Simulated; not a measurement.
# ZrHF3: from a guess to a relaxed structure, part 3 of 3

The task: take a trial cell of ZrHF3 to zero force and stress.

DFT PBE, scalar-relativistic, plane waves, PAW. Earlier steps stand in the parts before.

## 5. Full relaxation

The end of the coarse run is made exact in the group found at a tolerance of 0.06 Å and reduced to its primitive cell.

Contents of input.yaml:

```yaml
crystal:
  lattice:
    - [4.1356987307, 0.0, 0.0]
    - [0.0, 4.1356987307, 0.0]
    - [0.0, 0.0, 4.1356987307]
  atoms:
    - { symbol: Zr, position: [0.5, 0.5, 0.5] }
    - { symbol: H, position: [0.0, 0.0, 0.0], spin: 0.37 }
    - { symbol: F, position: [0.5, 0.5, 0.0] }
    - { symbol: F, position: [0.0, 0.5, 0.5] }
    - { symbol: F, position: [0.5, 0.0, 0.5] }
basis:
  ecutwfc: 420
kpoints:
  mp_grid: { grid: [10, 10, 10] }
hamiltonian:
  xc: pbe
scf:
  occupations: { method: gaussian, width: 0.1 }
output:
  forces: true
  stress: true
  eigenvalues: true
  populations: true
magnetization:
  spin_polarized: true
relax:
  adjacent_minimum: "off"
  f_tol: 0.01
  max_steps: 80
  cell: { stress_tol: 0.05 }
```

Command:

```console
> dft run input.yaml --threads 1 --pin off --max-ram 2560MiB --backend cpu --events-out ev --progress --plain --runs-dir out
```

The program printed:

```text
Warning: RAYON_NUM_THREADS=1 ignored (pool sized by the plan → 1); use --threads N
Engine: dft, x86_64-unknown-linux-gnu
Pseudopotentials: kind: paw
Pseudopotential: Zr, paw, valence charge 12, recommended cutoff 420 eV (normal), Zr.paw
Pseudopotential: H, paw, valence charge 1, recommended cutoff 420 eV (normal), H.paw
Pseudopotential: F, paw, valence charge 7, recommended cutoff 420 eV (normal), F.paw
Functional definition: PBE
  parameter kappa = 0.804
  parameter beta = 0.06672455060314922
  exchange = pbe_x(kappa = kappa, mu = beta*pi^2/3)
  correlation = pbe_c(beta = beta)
Crystal: 5 atoms, lattice volume = 70.737 Å³
Basis set: ecut = 420 eV, 1357 PW (Γ), exchange–correlation on 60×60×60 points (8 copies of the dense FFT grid, shifted against one another)
Bands: 23, of which v1, the nominal top of the filled ones, is band 17 counted from 1 (16 counted from 0)
Symmetry: 48 space group operations
Space group: Pm-3m (ITA 221), of the structure as read, at distance tolerance 4.1e-5 Å
Magnetic group: BNS 221.92 (UNI 1594), of the structure as read, at distance tolerance 4.1e-5 Å
k-points: 56 of 1000
Non-local potential: Zr, projectors of the file, l = 0: 3, l = 1: 2, l = 2: 2, l = 3: 2
Non-local potential: H, projectors of the file, l = 0: 2, l = 1: 1
Non-local potential: F, projectors of the file, l = 0: 2, l = 1: 2, l = 2: 1
PAW form: soft (Blöchl's): semilocal exchange-correlation on the pseudo side does not see the compensation charge
PAW one-centre angular grid: Zr, 590 points (default); XC on 64 Gauss nodes
PAW one-centre angular grid: H, 110 points (default); XC on 64 Gauss nodes
PAW one-centre angular grid: F, 110 points (default); XC on 64 Gauss nodes
Starting moments: Σ|m| = 0.37 μB on 1 of 5 sites
Initial wavefunctions: pseudopotential atomic-orbital guess
Functional: x = pbe(κ = 0.804, μ = 0.2195149727645171), c = pbe(β = 0.06672455060314922)
SCF iter   1: F=—  HF=-6630.092911 eV  |F-HF|=—  |Δ(HF+E_count)|=         —  Δρ=5.69e-2 (↑5.69e-2 ↓5.50e-2)  dr2=8.64e0  dr2_m=3.01e-2  M=0.546 μB ∫|m|=0.552 μB  β_m=1.00  ethr=3.10e-3  ⟨swp⟩=5.2  Hψ=11917  notcnv=0
preconditioner: auto → Kerker (q_TF=auto, 2.415 Å⁻¹)  [metal: Δε(μ)=0.009 eV  Ē_g=8.081 eV  σ=0.100 eV  W_gap=0.05  n_scr=18 (ndim 8)  ℏωp=19.7 eV  f_vac=0.018  D(μ)=3.24/eV (n_scr^D=26)]
spin=Collinear: Kerker preconditioning applied to the charge; magnetization (m = ρ↑ − ρ↓) channel mixes plain (no charge-response kernel on spin).
SCF iter   2: F=—  HF=-6628.515902 eV  |F-HF|=—  |Δ(HF+E_count)|=    1.58e0  Δρ=2.58e-2 (↑2.35e-2 ↓2.58e-2)  dr2=2.22e0  dr2_m=3.26e-3  M=0.273 μB ∫|m|=0.314 μB  β_m=0.30  ethr=3.10e-3  ⟨swp⟩=2.1  Hψ=5294  notcnv=0  defer=124
SCF iter   3: F=—  HF=-6628.151826 eV  |F-HF|=—  |Δ(HF+E_count)|=   3.64e-1  Δρ=1.46e-2 (↑1.36e-2 ↓1.46e-2)  dr2=8.02e-1  dr2_m=7.75e-4  M=0.303 μB ∫|m|=0.341 μB  β_m=0.30  ethr=3.10e-3  ⟨swp⟩=2.0  Hψ=3894  notcnv=0  defer=124
SCF iter   4: F=—  HF=-6627.995373 eV  |F-HF|=—  |Δ(HF+E_count)|=   1.56e-1  Δρ=1.00e-2 (↑7.58e-3 ↓1.00e-2)  dr2=1.81e-1  dr2_m=1.09e-2  M=0.527 μB ∫|m|=0.549 μB  β_m=1.00  ethr=2.36e-3  ⟨swp⟩=2.0  Hψ=3998  notcnv=0  defer=127
SCF iter   5: F=—  HF=-6628.015915 eV  |F-HF|=—  |Δ(HF+E_count)|=   2.05e-2  Δρ=1.08e-2 (↑3.66e-3 ↓1.08e-2)  dr2=2.53e-1  dr2_m=1.40e-2  M=0.278 μB ∫|m|=0.353 μB  β_m=0.30  ethr=5.31e-4  ⟨swp⟩=2.5  Hψ=4290  notcnv=0  defer=115
SCF iter   6: F=—  HF=-6628.009928 eV  |F-HF|=—  |Δ(HF+E_count)|=   5.99e-3  Δρ=5.69e-3 (↑3.20e-3 ↓5.69e-3)  dr2=8.60e-2  dr2_m=4.83e-3  M=0.313 μB ∫|m|=0.384 μB  β_m=0.30  ethr=5.31e-4  ⟨swp⟩=2.0  Hψ=3580  notcnv=0  defer=123
SCF iter   7: F=—  HF=-6628.046425 eV  |F-HF|=—  |Δ(HF+E_count)|=   3.65e-2  Δρ=1.22e-2 (↑5.67e-3 ↓1.22e-2)  dr2=3.88e-1  dr2_m=1.22e-2  M=0.612 μB ∫|m|=0.657 μB  β_m=1.00  ethr=2.53e-4  ⟨swp⟩=2.1  Hψ=3478  notcnv=0  defer=123
SCF iter   8: F=—  HF=-6628.014426 eV  |F-HF|=—  |Δ(HF+E_count)|=   3.20e-2  Δρ=5.64e-3 (↑4.87e-3 ↓5.64e-3)  dr2=1.92e-1  dr2_m=2.28e-4  M=0.589 μB ∫|m|=0.652 μB  β_m=1.00  ethr=2.53e-4  ⟨swp⟩=1.8  Hψ=3434  notcnv=0  defer=107
SCF iter   9: F=—  HF=-6628.026600 eV  |F-HF|=—  |Δ(HF+E_count)|=   1.22e-2  Δρ=7.57e-3 (↑5.85e-3 ↓7.57e-3)  dr2=3.09e-1  dr2_m=6.10e-4  M=0.620 μB ∫|m|=0.702 μB  β_m=1.00  ethr=2.53e-4  ⟨swp⟩=1.0  Hψ=2515  notcnv=0  defer=107
SCF iter  10: F=—  HF=-6628.005329 eV  |F-HF|=—  |Δ(HF+E_count)|=   2.13e-2  Δρ=5.21e-3 (↑5.21e-3 ↓4.57e-3)  dr2=1.73e-1  dr2_m=2.02e-4  M=0.579 μB ∫|m|=0.676 μB  β_m=0.30  ethr=2.53e-4  ⟨swp⟩=1.4  Hψ=2515  notcnv=0  defer=107
SCF iter  11: F=—  HF=-6627.990203 eV  |F-HF|=—  |Δ(HF+E_count)|=   1.51e-2  Δρ=6.43e-3 (↑3.37e-3 ↓6.43e-3)  dr2=3.14e-2  dr2_m=1.42e-2  M=0.370 μB ∫|m|=0.501 μB  β_m=0.30  ethr=2.53e-4  ⟨swp⟩=1.6  Hψ=3221  notcnv=0  defer=107
SCF iter  12: F=—  HF=-6628.004588 eV  |F-HF|=—  |Δ(HF+E_count)|=   1.44e-2  Δρ=6.72e-3 (↑2.93e-3 ↓6.72e-3)  dr2=5.77e-2  dr2_m=1.21e-2  M=0.323 μB ∫|m|=0.467 μB  β_m=0.30  ethr=9.23e-5  ⟨swp⟩=1.6  Hψ=2708  notcnv=0  defer=107
SCF iter  13: F=—  HF=-6628.009501 eV  |F-HF|=—  |Δ(HF+E_count)|=   4.91e-3  Δρ=4.10e-3 (↑1.92e-3 ↓4.10e-3)  dr2=2.03e-2  dr2_m=4.79e-3  M=0.340 μB ∫|m|=0.480 μB  β_m=0.30  ethr=9.23e-5  ⟨swp⟩=1.3  Hψ=2740  notcnv=0  defer=108
SCF iter  14: F=—  HF=-6628.012948 eV  |F-HF|=—  |Δ(HF+E_count)|=   3.45e-3  Δρ=4.03e-3 (↑1.71e-3 ↓4.03e-3)  dr2=2.77e-2  dr2_m=3.63e-3  M=0.318 μB ∫|m|=0.465 μB  β_m=0.30  ethr=5.97e-5  ⟨swp⟩=1.2  Hψ=2806  notcnv=0  defer=109
SCF iter  15: F=—  HF=-6628.018286 eV  |F-HF|=—  |Δ(HF+E_count)|=   5.34e-3  Δρ=5.84e-3 (↑2.46e-3 ↓5.84e-3)  dr2=8.33e-2  dr2_m=5.23e-3  M=0.259 μB ∫|m|=0.423 μB  β_m=0.30  ethr=5.97e-5  ⟨swp⟩=1.2  Hψ=2472  notcnv=0  defer=109
Mixer restart at iter 15: flushing history
spin-set hold released at iteration 15 (site moments' squared step at or under half its running peak, from the soft ceiling on): the magnetisation degrees of freedom join the quasi-Newton model from the next iteration; the mixer history was flushed
SCF iter  16: F=—  HF=-6628.013698 eV  |F-HF|=—  |Δ(HF+E_count)|=   4.59e-3  Δρ=1.44e-3 (↑9.38e-4 ↓1.44e-3)  dr2=7.74e-3  dr2_m=3.78e-4  M=0.323 μB ∫|m|=0.477 μB  β_m=0.35  ethr=5.97e-5  ⟨swp⟩=1.5  Hψ=2558  notcnv=0  defer=109
SCF iter  17: F=—  HF=-6628.013171 eV  |F-HF|=—  |Δ(HF+E_count)|=   5.27e-4  Δρ=5.08e-4 (↑5.08e-4 ↓3.97e-4)  dr2=5.32e-4  dr2_m=2.66e-5  M=0.346 μB ∫|m|=0.499 μB  β_m=0.58  ethr=2.28e-5  ⟨swp⟩=1.0  Hψ=2968  notcnv=0  defer=109
SCF iter  18: F=—  HF=-6628.013307 eV  |F-HF|=—  |Δ(HF+E_count)|=   1.36e-4  Δρ=3.29e-4 (↑1.75e-4 ↓3.29e-4)  dr2=1.04e-4  dr2_m=1.59e-5  M=0.346 μB ∫|m|=0.510 μB  β_m=0.68  ethr=1.56e-6  ⟨swp⟩=1.6  Hψ=2572  notcnv=0  defer=109
SCF iter  19: F=—  HF=-6628.013367 eV  |F-HF|=—  |Δ(HF+E_count)|=   6.04e-5  Δρ=1.42e-4 (↑1.42e-4 ↓1.01e-4)  dr2=1.35e-5  dr2_m=7.88e-6  M=0.337 μB ∫|m|=0.516 μB  β_m=0.84  ethr=3.05e-7  ⟨swp⟩=2.3  Hψ=3962  notcnv=0  defer=109
SCF iter  20: F=—  HF=-6628.013987 eV  |F-HF|=—  |Δ(HF+E_count)|=   6.20e-4  Δρ=9.09e-5 (↑8.83e-5 ↓9.09e-5)  dr2=9.53e-7  dr2_m=4.72e-6  M=0.326 μB ∫|m|=0.530 μB  β_m=0.92  ethr=3.96e-8  ⟨swp⟩=2.0  Hψ=4453  notcnv=0  defer=111
SCF iter  21: F=—  HF=-6628.014021 eV  |F-HF|=—  |Δ(HF+E_count)|=   3.38e-5  Δρ=6.71e-5 (↑6.71e-5 ↓5.84e-5)  dr2=6.09e-7  dr2_m=2.21e-6  M=0.312 μB ∫|m|=0.544 μB  β_m=0.96  ethr=2.80e-9  ⟨swp⟩=3.5  Hψ=6022  notcnv=0  defer=111
SCF iter  22: F=—  HF=-6628.014044 eV  |F-HF|=—  |Δ(HF+E_count)|=   2.30e-5  Δρ=2.71e-5 (↑2.40e-5 ↓2.71e-5)  dr2=4.46e-7  dr2_m=2.79e-7  M=0.295 μB ∫|m|=0.562 μB  β_m=0.98  ethr=1.79e-9  ⟨swp⟩=3.0  Hψ=5885  notcnv=0  defer=111
SCF iter  23: F=—  HF=-6628.014048 eV  |F-HF|=—  |Δ(HF+E_count)|=   4.06e-6  Δρ=1.33e-5 (↑9.41e-6 ↓1.33e-5)  dr2=4.23e-7  dr2_m=4.21e-8  M=0.287 μB ∫|m|=0.570 μB  β_m=0.99  ethr=1.31e-9  ⟨swp⟩=2.8  Hψ=4828  notcnv=0  defer=111
SCF iter  24: F=—  HF=-6628.014048 eV  |F-HF|=—  |Δ(HF+E_count)|=   2.57e-7  Δρ=2.18e-6 (↑1.25e-6 ↓2.18e-6)  dr2=9.45e-9  dr2_m=5.08e-10  M=0.285 μB ∫|m|=0.572 μB  β_m=0.99  ethr=2.94e-10  ⟨swp⟩=7.4  Hψ=11574  notcnv=0
iter 25 did not close the SCF: its close was put off until two iterations running show no level that it waits for move by more than its bar (scf_convergence_deferred on its scf_iter line)
SCF iter  25: F=-6628.014049 eV  HF=-6628.014049 eV  |F-HF|=2.31e-10  |Δ(HF+E_count)|=   1.47e-8  Δρ=2.94e-7 (↑2.02e-7 ↓2.94e-7)  dr2=2.01e-10  dr2_m=4.68e-12  M=0.285 μB ∫|m|=0.572 μB  β_m=1.00  ethr=2.78e-11  ⟨swp⟩=3.0  Hψ=6897  notcnv=0
SCF iter  26: F=-6628.014049 eV  HF=-6628.014049 eV  |F-HF|=3.09e-11  |Δ(HF+E_count)|=  3.62e-10  Δρ=1.82e-7 (↑1.12e-7 ↓1.82e-7)  dr2=6.63e-11  dr2_m=2.81e-12  M=0.285 μB ∫|m|=0.572 μB  ethr=1.00e-12  ⟨swp⟩=1.0  Hψ=6816  notcnv=0
SCF 1 converged in 26 iterations: F = -6628.014049 eV  dr2 = 6.63e-11
relax step   1: F+E_penalty+E_count = -6628.01404850 eV  Δ(F+E_penalty+E_count) = +0.000e0 eV  max|allowed force component| = 1.298e-28 eV/Å  Δτ_max = 0.0000 Å  P = +0.908 GPa  Ω = 70.737 Å³  (26 SCF iters, dr2 threshold 1.00e-7 eV, accepted)
[... 23 lines left out ...]
relax step   2: F+E_penalty+E_count = -6628.01400776 eV  Δ(F+E_penalty+E_count) = +4.074e-5 eV  max|allowed force component| = 2.178e-29 eV/Å  Δτ_max = 0.0000 Å  P = +0.103 GPa  Ω = 71.271 Å³  energy of the carried Pulay correction = -1.719e-3 eV  (10 SCF iters, dr2 threshold 5.00e-7 eV, accepted)
[... 19 lines left out ...]
relax step   3: F+E_penalty+E_count = -6628.01380950 eV  Δ(F+E_penalty+E_count) = +1.983e-4 eV  max|allowed force component| = 7.714e-30 eV/Å  Δτ_max = 0.0000 Å  P = +0.002 GPa  Ω = 71.340 Å³  energy of the carried Pulay correction = -1.940e-3 eV  (9 SCF iters, dr2 threshold 2.65e-8 eV, accepted)
[... 11 lines left out ...]
relax step   4: F+E_penalty+E_count = -6628.01577943 eV  Δ(F+E_penalty+E_count) = -1.970e-3 eV  max|allowed force component| = 9.519e-30 eV/Å  Δτ_max = 0.0000 Å  P = +0.061 GPa  Ω = 71.340 Å³  stress off target by 6.10e-2 GPa  SCF on the basis re-selected at this cell (its energy is not comparable with the rows above)  (6 SCF iters)
[... 16 lines left out ...]
relax step   5: F+E_penalty+E_count = -6628.01565425 eV  Δ(F+E_penalty+E_count) = +1.252e-4 eV  max|allowed force component| = 1.010e-29 eV/Å  Δτ_max = 0.0000 Å  P = +0.002 GPa  Ω = 71.382 Å³  energy of the carried Pulay correction = -1.334e-4 eV  (8 SCF iters, dr2 threshold 9.29e-9 eV, accepted)
[... 12 lines left out ...]
relax step   6: F+E_penalty+E_count = -6628.01568522 eV  Δ(F+E_penalty+E_count) = -3.097e-5 eV  max|allowed force component| = 1.203e-29 eV/Å  Δτ_max = 0.0000 Å  P = +0.004 GPa  Ω = 71.382 Å³  stress off target by 4.04e-3 GPa  SCF on the basis re-selected at this cell (its energy is not comparable with the rows above)  (7 SCF iters)
basis re-selected at this cell: Δ(F+E_penalty+E_count) = -3.097e-5 eV, ΔP = +0.002 GPa vs the last step (what re-selecting the basis moved, of the pressure what is left beyond the Pulay correction that the steps carried, after the strain that the cell walked since its last selection, with what the two solves' SCF thresholds leave and, on support functions, any second-order correction that the steps lacked; it is no measure of the basis error at this ecutwfc). This SCF's stress stands 4.04e-3 GPa from its target on what of the cell is left free (relax.cell.stress_tol is 5.00e-2 GPa) and its largest allowed force component is 1.20e-29 eV/Å (relax.f_tol is 1.00e-2 eV/Å): within both
SCF converged after 7 iterations
Magnetization: 0.2867 μB (17.1433 up, 16.8567 down)
Absolute magnetization: 0.5911 μB (∫|ρ↑−ρ↓|, with the PAW one-centre terms)
Spin contamination: 0.1234 ħ² per cell (⟨S²⟩ above its minimum at these occupations)
Per-site moments (μB) at R_I (Å): [(-0.06676299490486158, 0.8555721381223412), (0.37796627471823663, 1.209961721321162), (0.007561966047589837, 0.8555721381223412), (0.0075619660475898295, 0.8555721381223412), (0.007561966047590176, 0.8555721381223412)]
Free energy (F): -6628.015685 eV
Harris-Foulkes:  -6628.015685 eV  (|F-HF|=1.27e-11)
Internal energy: -6627.995382 eV  (E = F + TS)
E sigma→0 (E₀):  -6628.005534 eV
Entropy (-TS):   -0.020303 eV (-4.061 meV/atom)
Fermi energy:    6.286725 eV
--- Per-component energies (eV) ---
  E_band       = -369.658910
  E_kinetic    = 961.852506
  E_local      = -3214.231930  (includes V_loc(G=0)·N_el)
  E_nonlocal   = 297.768891
  E_hartree    = 1184.317851
  E_xc         = -407.899023
  E_vxc        = -506.360352  (∫ρ·V_xc dr)
  E_paw        = -3554.814297  (= ΣΔE_a)
  E_vpaw       = -277.328659  (= ΣTr[D̂ρ^β])
  E_aug_tail   = 0.005161  (compensation charges beyond the density's cutoff)
  E_ewald      = -1894.994542
  E_smearing   = -0.020303  (= −TS)
  E_closure    = -0.000000  (closes the sum)
  Σ components = -6628.015685   (vs F -6628.015685, Δ=0.00e0)
--- Forces (eV/Å), atoms counted from 1 ---
  atom   1  Zr    -0.00000000     0.00000000     0.00000000
  atom   2  H     -0.00000000    -0.00000000    -0.00000000
  atom   3  F     -0.00000000     0.00000000    -0.00000000
  atom   4  F      0.00000000    -0.00000000     0.00000000
  atom   5  F      0.00000000     0.00000000    -0.00000000
  max |Σ_I F_I| component: 1.35e-29 eV/Å
--- Stress (GPa, compression-positive) ---
        0.004036       0.000000      -0.000000
        0.000000       0.004036       0.000000
       -0.000000       0.000000       0.004036
  P = ⅓ Tr σ = 0.0040 GPa (0.040 kbar)
--- Band table (eV; the first three rows and the last of 112) ---
  k-point 0 ↑: bands = ["-45.6423", "-23.7012", "-23.7012", "-23.7012", "-20.0983", "-20.0484", "-20.0484", "-1.5521", "-1.5521", "-1.5521", "-0.8321", "-0.8321", "-0.8321", "-0.7139", "-0.7139", "-0.7139", "4.1312", "6.1104", "6.1104", "6.1104", "8.4847", "8.4847", "11.9368"]
  k-point 1 ↑: bands = ["-45.6418", "-23.7809", "-23.7007", "-23.7007", "-20.0844", "-20.0481", "-19.9297", "-1.7389", "-1.5484", "-1.5484", "-0.9168", "-0.8555", "-0.8555", "-0.7384", "-0.7384", "-0.7230", "4.2133", "6.1153", "6.2159", "6.2159", "8.4906", "8.7220", "11.8544"]
  k-point 2 ↑: bands = ["-45.6405", "-23.9692", "-23.6993", "-23.6993", "-20.0806", "-20.0472", "-19.6031", "-2.2658", "-1.5367", "-1.5367", "-1.0538", "-0.9527", "-0.9527", "-0.7639", "-0.7639", "-0.7465", "4.4299", "6.1282", "6.4913", "6.4913", "8.5059", "9.2391", "11.6582"]
  k-point 55 ↓: bands = ["-45.7123", "-24.4404", "-24.4404", "-24.4404", "-18.8052", "-18.8052", "-18.8052", "-3.7698", "-3.7698", "-3.1897", "-2.2919", "-2.2919", "-2.2919", "-0.1878", "-0.1878", "-0.1878", "6.3126", "8.0453", "8.0453", "8.0453", "12.2693", "12.2693", "14.7604"]
--- Relaxed structure (4 steps of the walk, 4 accepted, 2 SCFs on fresh bases) ---
  F+E_penalty+E_count = -6628.01568522 eV   max|allowed force component| = 1.203e-29 eV/Å   (the final SCF, on the basis selected at the relaxed cell)
  cell:  # Å, volume = 71.3819 Å³
    - [4.148228548471957, 1.6074493416044507e-34, 3.2098832406453924e-35]
    - [1.6074493416044507e-34, 4.148228548471957, -1.6049416203226965e-35]
    - [3.2098832406453924e-35, -1.6049416203226965e-35, 4.148228548471957]
  atoms:
    - { symbol: Zr, position: [0.5, 0.5, 0.5] }
    - { symbol: H, position: [3.1045619614719725e-36, 2.794105765134254e-35, 4.6568429419782774e-36] }
    - { symbol: F, position: [0.5, 0.5, 7.761404902845641e-37] }
    - { symbol: F, position: [-3.5702462554594247e-35, 0.5, 0.5] }
    - { symbol: F, position: [0.5, -2.2508074219156734e-35, 0.5] }
--- Löwdin populations: 5 sites ---
  site symbol       q [e]    m [muB]
     0     Zr     10.3504    -0.1615
     1      H      1.3953     0.4307
     2      F      7.3841     0.0067
     3      F      7.3841     0.0067
     4      F      7.3841     0.0067
  spilling = 0.003000 (of n_electrons = 34.000000)
```

Run time: 4.1 min. Hardware: 1 thread of Intel Xeon at 2.50GHz (Skylake/Cascade Lake), shared host; peak memory 0.47 GiB.

Relaxation path:

```csv
step,E - E(step 1) (eV/cell),largest force component (eV/Å),pressure (GPa),volume (Å³)
1,0.0000,0.0000,0.91,70.74
2,0.0000,0.0000,0.10,71.27
3,0.0002,0.0000,0.00,71.34
4,-0.0017,0.0000,0.06,71.34
5,-0.0016,0.0000,0.00,71.38
6,-0.0016,0.0000,0.00,71.38
```

Step 1 is the start. Steps 4, 6 each repeat the geometry before them on a plane-wave basis chosen anew, so the energy can jump there without any move.

|  | before | after | change |
| --- | --- | --- | --- |
| a (Å) | 4.136 | 4.148 | +0.3 % |
| b (Å) | 4.136 | 4.148 | +0.3 % |
| c (Å) | 4.136 | 4.148 | +0.3 % |
| volume (Å³/atom) | 14.15 | 14.28 | +0.9 % |
| shortest distance (Å) | 2.068 | 2.074 | +0.3 % |
| space group (0.01 Å) | Pm-3m | Pm-3m | same |

Forces and stress were held to the start's 48 operations: a distortion of lower symmetry was not tested.

Per atom:

```
atom  moment in the atom's sphere (μB)  Löwdin electrons
 Zr1                             -0.07             10.35
  H2                              0.38              1.40
  F3                              0.01              7.38
  F4                              0.01              7.38
  F5                              0.01              7.38
```

## 6. A run with other settings

Contents of input.yaml:

```yaml
crystal:
  lattice:
    - [4.1482285485, 0.0, 0.0]
    - [0.0, 4.1482285485, 0.0]
    - [0.0, 0.0, 4.1482285485]
  atoms:
    - { symbol: Zr, position: [0.5, 0.5, 0.5] }
    - { symbol: H, position: [0.0, 0.0, 0.0], spin: 0.37 }
    - { symbol: F, position: [0.5, 0.5, 0.0] }
    - { symbol: F, position: [0.0, 0.5, 0.5] }
    - { symbol: F, position: [0.5, 0.0, 0.5] }
basis:
  ecutwfc: 420
  ecutrho_ratio: 0
kpoints:
  mp_grid: { grid: [10, 10, 10] }
hamiltonian:
  xc: pbe
scf:
  occupations: { method: gaussian, width: 0.1 }
  max_iter: 80
output:
  forces: true
  eigenvalues: true
  stress: true
magnetization:
  spin_polarized: true
```

Command:

```console
> dft run input.yaml --threads 1 --pin off --max-ram 2560MiB --backend cpu --events-out ev --progress --plain --runs-dir out
```

The program printed:

```text
Error: invalid value for `basis.ecutrho_ratio`: must be in [1, 1024]; got 0
```

It took 0.57 s on 1 thread of Intel Xeon at 2.50GHz (Skylake/Cascade Lake), shared host; peak memory 0.081 GiB.

## 7. What went wrong

Nothing was computed: the input was turned down at the start. The line that matters: «invalid value for `basis.ecutrho_ratio`: must be in [1, 1024]; got 0»

Look at the input: basis.ecutrho_ratio is 0. A value lies outside the range that the key allows.

Remedy: delete basis.ecutrho_ratio (the default then holds).

## 8. Summary of results

This closing draws on all 3 parts. Changes of volume or cell count from the first structure of part 1.

```
                                                              quantity                                                                      value
                                symmetry at the end (tolerance 0.05 Å)                                                space group Pm-3m (No. 221)
                                                     conventional cell  a = 4.148 Å, b = 4.148 Å, c = 4.148 Å, α = 90.00°, β = 90.00°, γ = 90.00°
                                                                volume                                                              14.28 Å³/atom
energy over the elements (uncorrected; H, N, O, F and Cl as molecules)                                                              -2.30 eV/atom
                                                       gap on the mesh                                                               none (metal)
                                                          total moment                                                               0.29 μB/cell
```

What this shows: The space group Pm-3m (No. 221) is kept, and the volume per atom grows by 44.5 % from the first guess. It lies below the elements, which doesn't yet make it stable: competing phases were not computed in this session. No finished test with a distortion of lower symmetry is shown, so the end may be a saddle point. Other magnetic orders were not searched.
